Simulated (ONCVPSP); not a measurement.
# An ONCV potential for Mn, from input to tests

Aim: build the potential from the settings below, then test how well it stands in for the atom: other configurations, scattering, ghost states and the plane-wave cutoff that it needs.

The numbers are computed with ONCVPSP 4.0.1 (LDA (Perdew-Wang 92), scalar-relativistic, spin-unpolarised reference atom).

## Step 1: The design

The settings as typed:

```
element                 : manganese (Mn, Z = 25)
type                    : optimised norm-conserving Vanderbilt (ONCV)
frozen core             : [Ne] 3s2
valence charge          : 13
reference configuration : 3p6 3d5 4s1.5 (charge +0.5)
partial waves           : 4s: rc 2.15 bohr, ncon 5, nbas 9, qcut 3.9 1/bohr, 2 projectors, debl 2.1 Ha; 3p: rc 0.90 bohr, ncon 4, nbas 7, qcut 10.6 1/bohr, 2 projectors, debl 0.4 Ha; 3d: rc 1.20 bohr, ncon 4, nbas 8, qcut 15.4 1/bohr, 1 projector
local potential         : polynomial inside 0.80 bohr (lpopt 5, dvloc0 0 Ha)
core correction         : Teter function, fcfact 5, rcfact 1.45
```

## Step 2: Generation

Input file Mn.dat:

```
# ATOM AND REFERENCE CONFIGURATION
# atsym  z   nc   nv     iexc    psfile
  Mn 25.00    4    3  -001012      upf
#
#   n    l    f
    1    0    2.00
    2    0    2.00
    2    1    6.00
    3    0    2.00
    3    1    6.00
    3    2    5.00
    4    0    1.50
#
# PSEUDOPOTENTIAL AND OPTIMIZATION
# lmax
    2
#
#   l,   rc,      ep,       ncon, nbas, qcut
    0    2.15    0.00    5    9    3.90
    1    0.90    0.00    4    7   10.60
    2    1.20    0.00    4    8   15.40
#
# LOCAL POTENTIAL
# lloc, lpopt,  rc(5),   dvloc0
    4    5    0.80    0.00
#
# VANDERBILT-KLEINMAN-BYLANDER PROJECTORs
# l, nproj, debl
    0    2    2.10
    1    2    0.40
    2    1    1.80
#
# MODEL CORE CHARGE
# icmod, fcfact, rcfact
    3    5.00    1.45
#
# LOG DERIVATIVE ANALYSIS
# epsh1, epsh2, depsh
   -4.00    5.00    0.02
#
# OUTPUT GRID
# rlmax, drl
    6.00    0.01
#
# TEST CONFIGURATIONS
# ncnf
    4
# nvcnf
#   n    l    f
    3
    3    1    6.00
    3    2    5.00
    4    0    2.00
#
    3
    3    1    6.00
    3    2    5.00
    4    0    1.00
#
    3
    3    1    6.00
    3    2    5.00
    4    0    0.00
#
    4
    3    1    6.00
    3    2    5.00
    4    0    0.00
    4    1    1.00
#
```

The run is started by

```sh
$ oncvpsp.x < Mn.dat > Mn.out
```

Output in Mn.out (without the consistency checks and plot data):

```text
ONCVPSP  (Optimized Norm-Conservinng Vanderbilt PSeudopotential)
scalar-relativistic version 4.0.1

#   n    l    f        energy (Ha)
    1    0    2.00    -2.3587887E+02
    2    0    2.00    -2.7418959E+01
    2    1    6.00    -2.3287220E+01
    3    0    2.00    -3.2842982E+00
    3    1    6.00    -2.1482761E+00
    3    2    5.00    -4.0182843E-01
    4    0    1.50    -3.1639852E-01

Reference configufation results
  iterations    28
  all-electron total energy (Ha)   -1.15601441D+03

Begin loop to  construct optimized pseudo wave functions
and semi-local pseudopoentials for all angular momenta

   Wellstate for l =  0  n =  6
     eigenvalue =   1.7836
     asymptotic potential =   2.2836
     half-point radius =  4.2976

Calculating optimized projector #   1

 for l=   0

    Fraction of norm inside rc  0.249827
    Optimizing pswf for qcut=   3.91 a_B^-1,  ecut=   7.64 Ha
    Residual kinetic energy error=  2.37D-04 Ha

    Energy error per electron        Cutoff
         Ha          eV             Ha
         0.01000     0.27211        2.47
         0.00100     0.02721        4.01
         0.00010     0.00272       25.74
         0.00001     0.00027       47.39

Calculating optimized projector #   2

 for l=   0

    Fraction of norm inside rc  0.127309
    Optimizing pswf for qcut=   3.91 a_B^-1,  ecut=   7.64 Ha
    Residual kinetic energy error=  2.54D-03 Ha

    Energy error per electron        Cutoff
         Ha          eV             Ha
         0.01000     0.27211        6.15
         0.00100     0.02721        8.92
         0.00010     0.00272       32.26
         0.00001     0.00027       61.14

WARNING wellstate: negative energy specified for n= 4 l=  1
WARNING scattering state with energy  0.25000000
WARNING will be used for the first projector

   Wellstate for l =  1  n =  4
     eigenvalue =   0.2500
     asymptotic potential =   0.7500
     half-point radius =  2.6492

Calculating optimized projector #   1

 for l=   1

    Fraction of norm inside rc  0.554516
    Optimizing pswf for qcut=  10.60 a_B^-1,  ecut=  56.18 Ha
    Residual kinetic energy error=  3.40D-04 Ha

    Energy error per electron        Cutoff
         Ha          eV             Ha
         0.01000     0.27211       21.92
         0.00100     0.02721       46.85
         0.00010     0.00272      118.10
         0.00001     0.00027      178.63

Calculating optimized projector #   2

 for l=   1

    Fraction of norm inside rc  0.058743
    Optimizing pswf for qcut=  10.60 a_B^-1,  ecut=  56.18 Ha
    Residual kinetic energy error=  6.15D-05 Ha

    Energy error per electron        Cutoff
         Ha          eV             Ha
         0.01000     0.27211       18.06
         0.00100     0.02721       25.11
         0.00010     0.00272       52.54
         0.00001     0.00027      105.54

Calculating optimized projector #   1

 for l=   2

    Fraction of norm inside rc  0.602717
    Optimizing pswf for qcut=  15.39 a_B^-1,  ecut= 118.39 Ha
    Residual kinetic energy error=  1.60D-08 Ha

    Energy error per electron        Cutoff
         Ha          eV             Ha
         0.01000     0.27211       60.83
         0.00100     0.02721       75.49
         0.00010     0.00272       87.49
         0.00001     0.00027       97.23

Construct Vanderbilt / Kleinmman-Bylander projectors

B matrix Hermiticity error, ll=   0
   1   2   -8.3006E-05

  Orthonormal projector coefficients  1.3528E+01  3.5412E+00

B matrix Hermiticity error, ll=   1
   1   2    2.9011E-04

  Orthonormal projector coefficients  9.6941E+00  1.7300E+00

Model core correction analysis
  based on d2Exc/dn_idn_j

d2excae - all-electron derivatives

   -3.609009D-02   -2.719097D-02   -3.350798D-03
   -2.719120D-02   -2.471944D-02   -8.880868D-03
   -3.350604D-03   -8.877789D-03   -3.338237D-02

d2excps - pseudofunction derivatives with no core correction

   -4.474646D-02   -3.508331D-02   -3.077213D-03
   -3.508383D-02   -3.043806D-02   -9.038531D-03
   -3.077015D-03   -9.035444D-03   -3.370991D-02

rms 2nd derivative error    5.082921E-03

rmatch, rhocmatch    0.4603   29.3083

Teter function model core charge with specified parameters

d2excps - pseudofunction derivatives with core correction

   -3.983569D-02   -3.135515D-02   -3.058112D-03
   -3.135551D-02   -2.756392D-02   -9.024210D-03
   -3.057912D-03   -9.021121D-03   -3.370977D-02

rms 2nd derivative error    2.519304E-03

Pseudoatom total energy  -73.404712

Diagnostic tests using Vanderbilt-Kleinman-Bylander pseudopotentials
  1 or more projectors used as specified by nproj input data

   l    rcore       rmatch      e in        delta e   norm test  slope test

   0   2.1543619   2.2197729  -0.3163985  -0.0000003   1.0000261   1.0000166
run_diag: lschvkbbe ERROR   2   2   0  60  1.78360149E+00  1.55524134E+00
   0   2.1543619   2.2197729   1.7836015  -0.2283601   1.2286607   0.2115101

   1   0.9049226   0.9323980  -2.1482761  -0.0000415   1.0001545   1.0002184
   1   0.9049226   0.9323980   0.2500000   0.0000172   1.0003827   1.0003827

   2   1.2059090   1.2425230  -0.4018284   0.0000009   1.0000020   1.0000070

 Testing for bound ghosts
   n   l    E NL Schr. Eq   E Basis Diag.   E Cutoff

       0                       -2.476351     74.64  WARNING - GHOST(-)
   1   0       -0.316399       -0.309893     74.64

   2   1       -2.148318       -2.142295    270.65

   3   2       -0.401827       -0.388765    177.25

 Testing for highly-localized positive-energy ghosts
       l    <radius>/rc     E Basis Diag.   E Cutoff

       0        0.886496        8.604270     74.64  WARNING - GHOST(+)

Test configuration 0

   n   l     f        eae           eps        diff
   1   0  2.0000 -235.87887376
   2   0  2.0000  -27.41895854
   2   1  6.0000  -23.28722008
   3   0  2.0000   -3.28429822
   3   1  6.0000   -2.14827615   -2.14831768   -4.15D-05
   3   2  5.0000   -0.40182843   -0.40182749    9.44D-07
   4   0  1.5000   -0.31639852   -0.31639885   -3.31D-07

    Total energies and differences
      AE_ref= -1.15601441D+03  AE_tst= -1.15601441D+03  dif=  0.00D+00
      PS_ref= -7.34047117D+01  PS_tst= -7.34047117D+01  dif=  5.68D-14
      PSP excitation error= -5.68D-14

Test configuration 1

   n   l     f        eae           eps        diff
   1   0  2.0000 -235.73234374
   2   0  2.0000  -27.27534126
   2   1  6.0000  -23.14334828
   3   0  2.0000   -3.13866049
   3   1  6.0000   -2.00246028   -2.00355086   -1.09D-03
   3   2  5.0000   -0.25757938   -0.25824498   -6.66D-04
   4   0  2.0000   -0.19413997   -0.19399804    1.42D-04

    Total energies and differences
      AE_ref= -1.15601441D+03  AE_tst= -1.15614163D+03  dif= -1.27D-01
      PS_ref= -7.34047117D+01  PS_tst= -7.35319032D+01  dif= -1.27D-01
      PSP excitation error= -2.84D-05

Test configuration 2

   n   l     f        eae           eps        diff
   1   0  2.0000 -236.04001575
   2   0  2.0000  -27.57635697
   2   1  6.0000  -23.44494514
   3   0  2.0000   -3.44378808
   3   1  6.0000   -2.30789128   -2.30651916    1.37D-03
   3   2  5.0000   -0.55913169   -0.55821942    9.12D-04
   4   0  1.0000   -0.44699942   -0.44727165   -2.72D-04

    Total energies and differences
      AE_ref= -1.15601441D+03  AE_tst= -1.15582387D+03  dif=  1.91D-01
      PS_ref= -7.34047117D+01  PS_tst= -7.32140931D+01  dif=  1.91D-01
      PSP excitation error= -7.95D-05

Test configuration 3

   n   l     f        eae           eps        diff
   1   0  2.0000 -236.39862315
   2   0  2.0000  -27.92476866
   2   1  6.0000  -23.79424140
   3   0  2.0000   -3.79666700
   3   1  6.0000   -2.66079111   -2.65511964    5.67D-03
   3   2  5.0000   -0.90482922   -0.90099492    3.83D-03

    Total energies and differences
      AE_ref= -1.15601441D+03  AE_tst= -1.15524066D+03  dif=  7.74D-01
      PS_ref= -7.34047117D+01  PS_tst= -7.26301006D+01  dif=  7.75D-01
      PSP excitation error= -8.64D-04

Test configuration 4

   n   l     f        eae           eps        diff
   1   0  2.0000 -236.09122959
   2   0  2.0000  -27.62511447
   2   1  6.0000  -23.49373248
   3   0  2.0000   -3.49499735
   3   1  6.0000   -2.35898418   -2.35392907    5.06D-03
   3   2  5.0000   -0.60748930   -0.60405876    3.43D-03
   4   1  1.0000   -0.29836597   -0.29854075   -1.75D-04

    Total energies and differences
      AE_ref= -1.15601441D+03  AE_tst= -1.15564692D+03  dif=  3.67D-01
      PS_ref= -7.34047117D+01  PS_tst= -7.30365782D+01  dif=  3.68D-01
      PSP excitation error= -6.47D-04
```

It took 2.6 s on 1 thread, shared host.

The projector energies used in the p channel were -2.148, 0.250 Ha; the program set a typed value aside.

All-electron and pseudo partial waves u(r) = r·R(r), from the program's wave files:

| r (bohr) | 3d AE | 3d PS |
| --- | --- | --- |
| 0.108 | 0.0706 | 0.0216 |
| 0.215 | 0.2783 | 0.1454 |
| 0.322 | 0.5076 | 0.3805 |
| 0.430 | 0.6918 | 0.6454 |
| 0.538 | 0.8113 | 0.8390 |
| 0.645 | 0.8727 | 0.9236 |
| 0.752 | 0.8909 | 0.9273 |
| 0.860 | 0.8797 | 0.8947 |
| 0.968 | 0.8497 | 0.8531 |
| 1.075 | 0.8093 | 0.8096 |
| 1.182 | 0.7634 | 0.7634 |
| 1.290 | 0.7149 | 0.7148 |
| 1.398 | 0.6662 | 0.6662 |
| 1.505 | 0.6191 | 0.6191 |
| 1.612 | 0.5740 | 0.5740 |
| 1.720 | 0.5308 | 0.5308 |
| 1.828 | 0.4903 | 0.4903 |
| 1.935 | 0.4528 | 0.4528 |
| 2.042 | 0.4178 | 0.4178 |
| 2.150 | 0.3851 | 0.3851 |
| 2.258 | 0.3547 | 0.3547 |
| 2.365 | 0.3269 | 0.3269 |
| 2.472 | 0.3011 | 0.3011 |
| 2.580 | 0.2771 | 0.2771 |
| 2.688 | 0.2550 | 0.2550 |
| 2.795 | 0.2347 | 0.2347 |

Densities times 4π (e/bohr³); a dash where the program caps the true core:

| r (bohr) | pseudo valence | true core | model core |
| --- | --- | --- | --- |
| 0.108 | 1.947 | – | 134.9 |
| 0.322 | 18.94 | – | 68.98 |
| 0.538 | 30.12 | 14.22 | 16.06 |
| 0.752 | 21.15 | 5.472 | 1.242 |
| 0.968 | 10.47 | 2.269 | 0.002624 |
| 1.182 | 4.861 | 0.8092 | 0.001912 |
| 1.398 | 2.274 | 0.2633 | 8.393e-05 |
| 1.612 | 1.149 | 0.08333 | 1.452e-05 |
| 1.828 | 0.6408 | 0.02562 | 1.382e-05 |
| 2.042 | 0.3974 | 0.007907 | 0 |
| 2.258 | 0.264 | 0.00241 | 0 |
| 2.472 | 0.1842 | 0.0007427 | 0 |
| 2.688 | 0.1313 | 0.0002268 | 0 |

## Step 3: The configuration tests of the same run

The tests as a table, with energies relative to 3p6 3d5 4s1.5.

| valence configuration | charge | ΔE all-electron (eV) | error AE − PS (meV) |
| --- | --- | --- | --- |
| 3p6 3d5 4s2 | 0 | -3.462 | -0.8 |
| 3p6 3d5 4s1 | +1 | 5.185 | -2.2 |
| 3p6 3d5 4s0 | +2 | 21.055 | -24 |
| 3p6 3d5 4s0 4p1 | +1 | 10.000 | -18 |

## Step 4: Does it scatter like the atom?

Taken from the files of the generation run. The phase is arctan(r·R′/R) of the radial function R, unwrapped, with energies in Ha. A pole is an energy at which the radial function vanishes at the test radius. The pseudo phase is shifted by a multiple of π to meet the all-electron one at the reference energy. Levels narrower than the energy grid can be missing from the poles. The last column is the largest difference on the grid between −0.5 and +0.5 Ha.

| channel | radius (bohr) | reference (Ha) | poles AE | poles PS | window around the reference with phases within 0.05 rad (Ha) | largest difference near zero (rad) |
| --- | --- | --- | --- | --- | --- | --- |
| s | 2.18 | -0.32 | -3.26, 1.64 | -2.46, 1.64 | -2.3 to 3.9 | 0.000 |
| p | 0.92 | -2.15 | 3.35 | 3.35 | the whole range | 0.000 |
| d | 1.22 | -0.40 | 1.16 | 1.19 | below 3.5 | 0.001 |

Phases (rad) along the scan:

| E (Ha) | d AE | d PS | p AE | p PS |
| --- | --- | --- | --- | --- |
| -3.98 | 1.111 | 1.112 | -0.322 | -0.322 |
| -3.50 | 1.052 | 1.054 | -0.566 | -0.566 |
| -3.02 | 0.968 | 0.971 | -0.770 | -0.770 |
| -2.54 | 0.841 | 0.844 | -0.932 | -0.932 |
| -2.06 | 0.627 | 0.631 | -1.058 | -1.058 |
| -1.58 | 0.243 | 0.248 | -1.156 | -1.156 |
| -1.10 | -0.348 | -0.345 | -1.234 | -1.234 |
| -0.62 | -0.881 | -0.881 | -1.297 | -1.297 |
| -0.14 | -1.198 | -1.198 | -1.349 | -1.349 |
| 0.34 | -1.383 | -1.381 | -1.393 | -1.393 |
| 0.82 | -1.504 | -1.501 | -1.430 | -1.430 |
| 1.30 | -1.595 | -1.590 | -1.463 | -1.463 |
| 1.78 | -1.673 | -1.664 | -1.492 | -1.492 |
| 2.26 | -1.747 | -1.733 | -1.518 | -1.518 |
| 2.74 | -1.826 | -1.803 | -1.542 | -1.542 |
| 3.22 | -1.920 | -1.883 | -1.565 | -1.565 |
| 3.70 | -2.045 | -1.982 | -1.586 | -1.586 |
| 4.18 | -2.230 | -2.117 | -1.606 | -1.606 |
| 4.66 | -2.528 | -2.316 | -1.626 | -1.626 |

## Step 5: Convergence and ghost test

From the same output: the cutoffs (Ha) at which the residual kinetic energy of the hardest occupied pseudo-wave falls to 1 and 0.1 mHa per electron are 75 Ha and 118 Ha.

The program's own ghost test: GHOST(-) flagged for s at -67.4 eV; GHOST(+) flagged for s at 234.1 eV.

Cutoff (Ha) at which the first wave of each channel reaches a given error (Ha per electron):

| error | s | p | d |
| --- | --- | --- | --- |
| 1.0e-02 | 2.5 | 21.9 | 60.8 |
| 3.2e-03 | 3.3 | 26.9 | 68.4 |
| 1.0e-03 | 4.0 | 46.8 | 75.5 |
| 3.2e-04 | 5.7 | 57.4 | 81.6 |
| 1.0e-04 | 25.7 | 118.1 | 87.5 |
| 3.2e-05 | 42.9 | 162.5 | 92.4 |
| 1.0e-05 | 47.4 | 178.6 | 97.2 |

## Step 6: Outcome

| quantity | value |
| --- | --- |
| cutoffs for 1 and 0.1 mHa per electron, occupied waves | 75 Ha and 118 Ha |
| bound ghosts | s at -67.38 eV |
| GHOST(+) flags | s at 234 eV |
| largest test error (AE − PS) | -24 meV, for 3p6 3d5 4s0 |
| largest phase difference near zero energy, channels read | 0.001 rad |
| rms error of d²Exc/dn², without and with the model core | 5.08 and 2.52 mHa |
| projector energies reset by the program | p: -2.148, 0.250 Ha |

It has a bound ghost (s), a state that the atom doesn't have, and that rules the file out. By total energies transferability is good: the largest error is 24 meV on 21.1 eV, for 3p6 3d5 4s0. Atomic tests can pass in spite of a ghost, since they solve only for the levels asked. By its cutoff, 75 Ha for the looser tolerance, it is very hard. At the looser tolerance the 3d wave is the slowest; 3p needs 47 Ha. Near zero energy the phases of the channels with partial waves agree within 0.001 rad. The program also flags highly localised states, GHOST(+) (s).
